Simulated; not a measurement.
# HgI3: a trial structure relaxed, part 3 of 3

Aim: relax HgI3 from this start, Cu3Au (L1_2) type (Pm-3m, No. 221), and see where it ends.

DFT PBE, scalar-relativistic, plane waves, PAW. Earlier steps stand in the parts before.

## 4. Relaxing again on a mesh for the new cell

File input.yaml:

```yaml
crystal:
  lattice:
    - [5.2333788974, 0.0, 0.0]
    - [0.0, 5.2333788974, 0.0]
    - [0.0, 0.0, 5.2333788974]
  atoms:
    - { symbol: Hg, position: [0.0, 0.0, 0.0] }
    - { symbol: I, position: [0.0, 0.5, 0.5] }
    - { symbol: I, position: [0.5, 0.0, 0.5] }
    - { symbol: I, position: [0.5, 0.5, 0.0] }
basis:
  ecutwfc: 420
kpoints:
  mp_grid: { grid: [10, 10, 10] }
hamiltonian:
  xc: pbe
scf:
  occupations: { method: gaussian, width: 0.1 }
output:
  forces: true
  stress: true
  eigenvalues: true
relax:
  adjacent_minimum: "off"
  f_tol: 0.01
  max_steps: 80
  cell: { stress_tol: 0.05 }
```

Launch:

```console
dft run input.yaml --threads 1 --pin off --max-ram 2560MiB --backend cpu --events-out ev --progress --plain --runs-dir out
```

The program printed (excerpt; [...] marks lines left out):

```text
Warning: RAYON_NUM_THREADS=1 ignored (pool sized by the plan → 1); use --threads N
[...]
Pseudopotentials: kind: paw
Pseudopotential: Hg, paw, valence charge 20, recommended cutoff 420 eV (normal), Hg.paw
Pseudopotential: I, paw, valence charge 17, recommended cutoff 420 eV (normal), I.paw
Functional definition: PBE
[...]
Crystal: 4 atoms, lattice volume = 143.333 Å³
[...]
--- Relaxed structure (1 steps of the walk, 1 accepted, 1 SCFs on fresh bases) ---
  F+E_penalty+E_count = -36350.54847968 eV   max|allowed force component| = 3.215e-29 eV/Å   (the final SCF, on the basis selected at the relaxed cell)
  cell:  # Å, volume = 143.3331 Å³
    - [5.2333788974, 0.0, 0.0]
    - [0.0, 5.2333788974, 0.0]
    - [0.0, 0.0, 5.2333788974]
  atoms:
    - { symbol: Hg, position: [0.0, 0.0, 0.0] }
    - { symbol: I, position: [0.0, 0.5, 0.5] }
    - { symbol: I, position: [0.5, 0.0, 0.5] }
    - { symbol: I, position: [0.5, 0.5, 0.0] }
```

It took 71 s on 1 thread of Arm Neoverse N1, shared host; peak memory 0.53 GiB.

Relaxation path:

| step | E - E(step 1) (eV/cell) | largest force component (eV/Å) | pressure (GPa) | volume (Å³) |
| --- | --- | --- | --- | --- |
| 1 | 0.0000 | 0.0000 | 0.00 | 143.33 |
| 2 | 0.0000 | 0.0000 | 0.00 | 143.33 |

Step 1 is the start. Step 2 repeats the geometry before it on a plane-wave basis chosen anew for that cell, so its energy need not be comparable with the rows above.

|  | before | after | change |
| --- | --- | --- | --- |
| a (Å) | 5.233 | 5.233 | 0.0 % |
| b (Å) | 5.233 | 5.233 | 0.0 % |
| c (Å) | 5.233 | 5.233 | 0.0 % |
| volume (Å³/atom) | 35.83 | 35.83 | 0.0 % |
| shortest distance (Å) | 3.701 | 3.701 | 0.0 % |
| space group (0.01 Å) | Pm-3m | Pm-3m | same |

The run keeps the 48 symmetry operations of the start, so it could not have lowered the symmetry.

## 5. Results

The summary covers parts 1 to 3. Changes of volume or cell count from the first structure of part 1.

Formation energies count from the elements, computed with the same settings in runs not shown here.

```
                          quantity                                                                      value
                              cell  a = 5.233 Å, b = 5.233 Å, c = 5.233 Å, α = 90.00°, β = 90.00°, γ = 90.00°
                       space group                                                            Pm-3m (No. 221)
                            volume                                                              35.83 Å³/atom
                   gap on the mesh                                                               none (metal)
formation energy from the elements                                                             +0.411 eV/atom
```

The space group stayed Pm-3m, and from the first guess the volume went from 42.69 to 35.83 Å³/atom. The formation energy of +0.41 eV/atom is positive, so the elements lie lower than this structure; another structure of the compound can lie lower. Spin-orbit coupling is left out for Hg, I. Spin polarisation is off in the runs that give these values; a magnetic solution could lie lower.
